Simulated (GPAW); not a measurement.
# BiS (R-3m) in GPAW: notebook

The runs below take BiS through single point, relaxation of cell and atoms, with PBE.

Everything below comes from runs of GPAW 26.7.0. Logs are shortened: lines on timing, memory, paths and dates and some standing lists are left out, and cuts for length are marked. The log counts tension as positive stress, the text compression.

### Step 1. The structure

It takes space group R-3m (No. 166, trigonal). The conventional cell has a = 4.219 Å, b = 4.219 Å, c = 10.501 Å, α = 90.00°, β = 90.00°, γ = 120.00°. Bi (site symmetry -3m) has 6 S at 3.00 Å as nearest neighbours. S (site symmetry -3m) is surrounded by 6 Bi at 3.00 Å.

The cell was built by a generator and needn't be a form met in nature.

### Step 2. Single point, PBE (strain = 0.04)

Input file run.py:

```python
from ase.dft.bandgap import bandgap
from ase.io import read, write
from ase.units import GPa
from gpaw import GPAW, PW

atoms = read('BiS.xyz')

calc = GPAW(mode=PW(600),
            xc='PBE',
            kpts={'size': (8, 8, 8), 'gamma': True},
            occupations={'name': 'fermi-dirac', 'width': 0.05},
            nbands=20,
            convergence={'density': 1e-05, 'energy': 1e-05},
            maxiter=150,
            txt='gpaw.txt')
atoms.calc = calc
energy = atoms.get_potential_energy()
forces = atoms.get_forces()
stress = atoms.get_stress()
calc.write('gs.gpw')
write('result.traj', atoms)
print(f'Energy: {energy:.6f} eV')
print('Forces (eV/A):')
print(forces.round(4))
print('Stress (GPa):', (stress / GPa).round(3))
print('Fermi level:', round(calc.get_fermi_level(), 4), 'eV')
print(f'Gap: {bandgap(calc)[0]:.4f} eV, direct: {bandgap(calc, direct=True)[0]:.4f} eV')
```

Input file BiS.xyz:

```xyz
2
Lattice="2.1936417048 1.2664996240 3.5004874800 -2.1936417048 1.2664996240 3.5004874800 0.0000000000 -2.5329992584 3.5004874800" Properties=species:S:1:pos:R:3 pbc="T T T"
Bi     0.0000000000      0.0000000000      0.0000000000
S      0.0000000000     -0.0000000052      5.2507312200
```

Potentials or basis: GPAW PAW data sets (gpaw-data 1.2.1), pw.

Launch:

```bash
OMP_NUM_THREADS=1 python run.py
```

gpaw.txt:

```text
__  _  _
 | _ |_)|_||  |
 |__||  | ||/\| - 26.7.0

Input parameters:
  mode=PW(ecut=600.0),
  convergence={'density': 1e-05, 'energy': 1e-05},
  kpts=MonkhorstPack(size=(8, 8, 8), gamma=True),
  maxiter=150,
  nbands=20,
  occupations=Occupations(name='fermi-dirac', width=0.05),
  xc=XC(name='PBE')

Diagonalizing LCAO Hamiltonian
Converting LCAO to pw mode

       S

       Bi

Atoms  # Å, Bohr magnetons
|   | symbol |        x |         y |        z |    initial magnetic moments |
|---|--------|----------|-----------|----------|-----------------------------|
| 0 |     Bi | 0.000000 |  0.000000 | 0.000000 | ( 0.0000,  0.0000,  0.0000) |
| 1 |      S | 0.000000 | -0.000000 | 5.250731 | ( 0.0000,  0.0000,  0.0000) |

Unit cell  # Å
| periodic |         x |         y |        z |  lengths |    angles |
|----------|-----------|-----------|----------|----------|-----------|
|      yes |  2.193642 |  1.266500 | 3.500487 | 4.320821 | 61.020287 |
|      yes | -2.193642 |  1.266500 | 3.500487 | 4.320821 | 61.020287 |
|      yes |  0.000000 | -2.532999 | 3.500487 | 4.320821 | 61.020287 |

Number of symmetries: 4
Symmetry operations  # r_c * U_cc + t_c -> r_c
|   | kind |            matrix            |
|---|------|------------------------------|
| 0 |  E   |  1, 0, 0,  0, 1, 0,  0, 0, 1 |
| 1 |  σ   |  0, 1, 0,  1, 0, 0,  0, 0, 1 |
| 2 |  C2  |  0,-1, 0, -1, 0, 0,  0, 0,-1 |
| 3 |  i   | -1, 0, 0,  0,-1, 0,  0, 0,-1 |

BZ-sampling:
  Number of BZ points: 512
  Number of IBZ points: 150

  Monkhorst-Pack size: [8, 8, 8]
  Monkhorst-Pack shift: [0.0625, 0.0625, 0.0625]

K-points  # in reciprocal-cell coordinates
|     |                                coordinates |     weight |
|-----|--------------------------------------------|------------|
|   0 | (  0.00000000,   0.00000000,   0.00000000) | 0.00195312 |
|   1 | (  0.00000000,   0.00000000,   0.12500000) | 0.00390625 |
|   2 | (  0.00000000,   0.00000000,   0.25000000) | 0.00390625 |
|   3 | (  0.00000000,   0.00000000,   0.37500000) | 0.00390625 |
|   4 | (  0.00000000,   0.00000000,   0.50000000) | 0.00195312 |
|   5 | (  0.12500000,  -0.12500000,   0.00000000) | 0.00390625 |
|   6 | (  0.12500000,  -0.12500000,   0.12500000) | 0.00781250 |
|   7 | (  0.12500000,  -0.12500000,   0.25000000) | 0.00781250 |
|   8 | (  0.12500000,  -0.12500000,   0.37500000) | 0.00781250 |
|   9 | (  0.12500000,  -0.12500000,   0.50000000) | 0.00390625 |
| ... |                                            |            |
| 149 | (  0.50000000,   0.50000000,   0.50000000) | 0.00195312 |

Plane wave coefficients: 1962
Cutoff: 600.0 eV

Spin-components: 1 (collinear spins)
Bands:           20
Projectors:      11
Spin-degeneracy: 2
Datatype:        complex128

Parallelization:
  kpt:    1
  domain: 1
  band:   1

Density:
  Valence electrons: 21.0
  Components: 1
  Grid points: [25 25 25]
  Charge: 0.0  # |e|

Potential:
  Grid points: [25 25 25]

species:
  Bi:
    name:    Bismuth
    Z:       83.0
    valence: 15
    core:    68
    charge:  0.0  # [|e|]
    compensation charges:
      type: gauss
      rc: 0.38  # [Å]
      lmax: 2
    cutoffs:
      filter: 2.23  # [Å]
      core: 2.33  # [Å]
    projectors
    | kind |    occ | energy [eV] | rcut [Å] |
    |------|--------|-------------|----------|
    |   6s |  2.000 |     -14.385 |    1.286 |
    |   6p |  3.000 |      -4.580 |    1.275 |
    |   5d | 10.000 |     -27.119 |    1.349 |
    |    s |        |      12.827 |    1.286 |
    |    p |        |      22.631 |    1.275 |
    |    d |        |       0.093 |    1.349 |

    Using partial waves for Bi as LCAO basis

  S:
    name:    Sulfur
    Z:       16.0
    valence: 6
    core:    10
    charge:  0.0  # [|e|]
    compensation charges:
      type: gauss
      rc: 0.24  # [Å]
      lmax: 2
    cutoffs:
      filter: 1.77  # [Å]
      core: 1.66  # [Å]
    projectors
    | kind |    occ | energy [eV] | rcut [Å] |
    |------|--------|-------------|----------|
    |   3s |  2.000 |     -17.254 |    0.974 |
    |   3p |  4.000 |      -7.008 |    0.979 |
    |    s |        |       9.957 |    0.974 |
    |    p |        |      20.203 |    0.979 |
    |    d |        |       0.000 |    0.900 |

    Using partial waves for S as LCAO basis

Reference energy: -595706.002850  # eV

eigensolver:
  PPCG
  Converge bands: occupied
  niter=2

density mixing:
  MSR1-Mixer
  Pratt-step length: 0.05
  Maximum mixing coefficient: 0.75
  Old densities: 10
  SVD Regularization: 0.005
  Good broyden scale: 1.0
  Trust region scale: 1.0
  Backstep threshold: 4.0
  History deletion threshold: 6.0
  Fourier metric: weight=20.0, sigma=0.015

occupation numbers:
  Fermi-Dirac:
    width: 0.0500  # eV

poisson solver:
  ecut: 4800.0  # eV

xc functional:
  name: PBE with 2 nearest neighbor stencil

convergence criteria:
- Maximum integral of absolute [dens]ity change: 1e-05 electrons / valence electron
- Maximum [total energy] change in last 3 cyles: 1e-05 eV / valence electron
- Maximum integral of absolute [eigenst]ate change: 4e-08 eV^2 / valence electron
maximum number of iterations: 150

SCF iterations
|iter     | |      energy | eigst |  dens |
|---------|-|-------------|-------|-------|
|iter:   1| |   -9.186149 | -0.44 |       |
|iter:   2| |   -9.078747 | -2.45 | -1.18 |
|iter:   3| |   -8.811858 | -2.39 | -1.24 |
|iter:   4| |   -8.812156 | -3.62 | -1.83 |
|iter:   5| |   -8.813188 | -4.00 | -2.10 |
|iter:   6| |   -8.813233 | -5.40 | -3.16 |
|iter:   7| |   -8.813251c| -5.73 | -3.57 |
|iter:   8| |   -8.813251c| -7.18 | -4.43 |
|iter:   9| |   -8.813251c| -7.49c| -4.83 |
|iter:  10| |   -8.813251c| -8.37c| -5.86c|

Converged in 10 steps
Energy contributions relative to reference atoms: (reference = -595706.002850)

Energy contributions:
  Kinetic:          14.423720
  Coulomb:         -15.157987
  Zero:             -1.378776
  External:          0.000000
  Xc:               -6.693349
  Entropy:          -0.013717
  Spinorbit:         0.000000
  ----------------------------
  Free energy:      -8.820110
  Extrapolated:     -8.813251

dipole moment: (-0.000000, 0.000000, -40.873001)  # |e|*Ang

Fermi level: 5.788
Eigenvalues  # (at kpt = [0.000, 0.000, 0.000])
| band index |      eig [eV] | occ [0-2] |
|------------|---------------|-----------|
|          0 |       -17.961 |     2.000 |
|        ... |               |           |
|          2 |       -17.956 |     2.000 |
|          3 |       -17.953 |     2.000 |
|          4 |       -17.953 |     2.000 |
|          5 |        -8.472 |     2.000 |
|          6 |        -3.261 |     2.000 |
|          7 |         2.740 |     2.000 |
[... 8 lines left out ...]
|         16 |        12.395 |     0.000 |
|         17 |        13.245 |     0.000 |
|        ... |               |           |
|         19 |        13.590 |     0.000 |

No gap
No difference between direct/indirect transitions

Forces  # eV/Ang
|       x |       y |       z |
|---------|---------|---------|
| 0.00000 | 0.00000 | 0.00000 |  # Bi   0
| 0.00000 | 0.00000 | 0.00000 |  # S    1

Stress tensor  # eV/Ang^3
|         x |         y |         z |
|-----------|-----------|-----------|
|  0.030627 | -0.000000 |  0.000000 |
| -0.000000 |  0.030622 | -0.000004 |
|  0.000000 | -0.000004 |  0.033449 |

# Writing to gs.gpw (mode='')
```

stdout:

```text
Energy: -8.813251 eV
Forces (eV/A):
[[0. 0. 0.]
 [0. 0. 0.]]
Stress (GPa): [ 4.907e+00  4.906e+00  5.359e+00 -1.000e-03  0.000e+00 -0.000e+00]
Fermi level: 5.7882 eV
Gap: 0.0000 eV, direct: 0.0000 eV
```

It took 73 s on 1 thread of Arm Neoverse V2, shared host; peak memory 0.3 GiB.

What came out:

| Item | Value |
| --- | --- |
| Free energy | -8.8201 eV |
| Pressure | -5.1 GPa |
| Band gap on the k mesh | none (metal or under the smearing width) |

Caveat: the density grid can change from cell to cell, which puts small steps into energies and stress; spin-orbit coupling is left out, which moves the levels of the heavy elements.

### Step 3. Single point, PBE

run.py: that of step 2 with these lines changed.

```diff
@@ -5,3 +5,3 @@
 
-atoms = read('BiS.xyz')
+atoms = read('POSCAR')
```

Input file POSCAR:

```
BiS
1.0
    2.1092708692      1.2177881041      3.5004874800
   -2.1092708692      1.2177881041      3.5004874800
    0.0000000000     -2.4355762082      3.5004874800
Bi S
1 1
Direct
    0.0000000000      0.0000000000      0.0000000000
    0.5000000000      0.5000000000      0.5000000000
```

Potentials or basis: GPAW PAW data sets (gpaw-data 1.2.1), pw.

Launch:

```bash
OMP_NUM_THREADS=1 python run.py
```

It took 31 s on 1 thread of Arm Neoverse V2, shared host; peak memory 0.2 GiB.

It converged, with:

```
Free energy            : -8.9107 eV
Pressure               : -1.4 GPa
Band gap on the k mesh : none (metal or under the smearing width)
```

Stress tensor (GPa, compression positive):
```
-1.61  0.00  0.00
 0.00 -1.61  0.00
 0.00  0.00 -1.08
```

Levels at points of the mesh, in eV from the Fermi level:
```csv
k point,band 7,band 8,band 9,band 10,band 11,band 12,band 13,band 14
"(0.00, 0.00, 0.00)",-8.81,-3.36,-3.23,-3.23,2.63,2.63,2.65,5.23
"(0.50, 0.00, 0.00)",-11.42,-2.88,-2.84,-1.88,-1.41,-0.25,-0.19,7.20
"(0.50, 0.50, 0.00)",-10.26,-6.30,-4.64,-4.54,2.61,3.35,3.36,3.72
"(0.50, 0.50, 0.50)",-11.48,-2.81,-2.81,-1.80,-1.30,-0.12,-0.12,7.17
```

Caveat: the density grid can change from cell to cell, which puts small steps into energies and stress; spin-orbit coupling is left out, which moves the levels of the heavy elements.

### Step 4. Relaxation of cell and atoms, PBE

Input file run.py:

```python
from ase.filters import FrechetCellFilter
from ase.io import read, write
from ase.optimize import BFGS
from gpaw import GPAW, PW

atoms = read('POSCAR')

calc = GPAW(mode=PW(600),
            xc='PBE',
            kpts={'size': (8, 8, 8), 'gamma': True},
            occupations={'name': 'fermi-dirac', 'width': 0.05},
            nbands=20,
            convergence={'density': 1e-05, 'forces': 0.0001},
            maxiter=150,
            txt='gpaw.txt')
atoms.calc = calc
opt = BFGS(FrechetCellFilter(atoms), trajectory='relax.traj', logfile='-')
done = opt.run(fmax=0.02, steps=60)
calc.write('gs.gpw')
write('result.traj', atoms)
print('Converged:', done)
print('Cell:', atoms.cell.cellpar().round(4))
print('Volume:', round(atoms.get_volume(), 4))
print(atoms.get_scaled_positions().round(5))
```

POSCAR is that of step 3.

Launch:

```bash
OMP_NUM_THREADS=1 python run.py
```

Wall time 6.1 min (1 thread of Arm Neoverse V2, shared host); peak memory 0.4 GiB.

It converged, with:

```
Free energy                            : -9.0255 eV
Relaxed volume                         : 25.18 Å³/atom
Relaxed cell                           : a = 4.546 Å, b = 4.546 Å, c = 4.546 Å, α = 49.77°, β = 49.77°, γ = 49.77°
Space group after relaxing (to 0.05 Å) : R-3m (No. 166)
Energy gained by relaxing              : 59.4 meV/atom
Ionic steps                            : 11
Pressure after relaxing                : 0.0 GPa
Band gap on the k mesh                 : none (metal or under the smearing width)
```

The path:
| step | energy change (eV) | largest force (eV/Å) | pressure (GPa) | volume (Å³) |
| --- | --- | --- | --- | --- |
| 1 | 0.0000 | 0.0000 | -1.44 | 53.95 |
| 2 | -0.0022 | 0.0000 | -1.15 | 53.67 |
| 3 | -0.0063 | 0.0000 | 0.10 | 52.53 |
| 4 | -0.0064 | 0.0000 | 0.09 | 52.54 |
| 5 | -0.0122 | 0.0000 | -0.02 | 52.55 |
| 6 | -0.0359 | 0.0000 | -0.24 | 52.37 |
| 7 | -0.1067 | 0.0000 | -0.63 | 51.50 |
| 8 | -0.0018 | 0.0000 | -0.02 | 48.79 |
| 9 | -0.1179 | 0.0000 | 0.22 | 50.39 |
| 10 | -0.1188 | 0.0000 | -0.09 | 50.51 |
| 11 | -0.1189 | 0.0000 | 0.02 | 50.35 |

Final structure:
```yaml
crystal:
  lattice:
    - [1.91278, 1.10434, 3.97301]
    - [-1.91278, 1.10434, 3.97301]
    - [0.00000, -2.20868, 3.97301]
  atoms:
    - { symbol: Bi, position: [0.00000, 0.00000, 0.00000] }
    - { symbol: S, position: [0.50000, 0.50000, 0.50000] }
```

Levels at points of the mesh, in eV from the Fermi level:
```csv
k point,band 7,band 8,band 9,band 10,band 11,band 12,band 13,band 14
"(0.00, 0.00, 0.00)",-9.08,-4.81,-2.53,-2.53,3.09,3.09,3.30,4.28
"(0.50, 0.00, 0.00)",-11.39,-3.54,-2.63,-2.61,-2.12,-0.43,0.06,6.20
"(0.50, 0.50, 0.00)",-10.30,-6.65,-5.44,-3.88,2.36,2.75,3.21,4.46
"(0.50, 0.50, 0.50)",-12.44,-2.18,-2.18,-1.04,-0.17,1.24,1.24,7.26
```

Caveat: the real-space grid changes only in steps as the cell moves; spin-orbit coupling is left out, which moves the levels of the heavy elements.

(Part 1 of 2 ends here.)
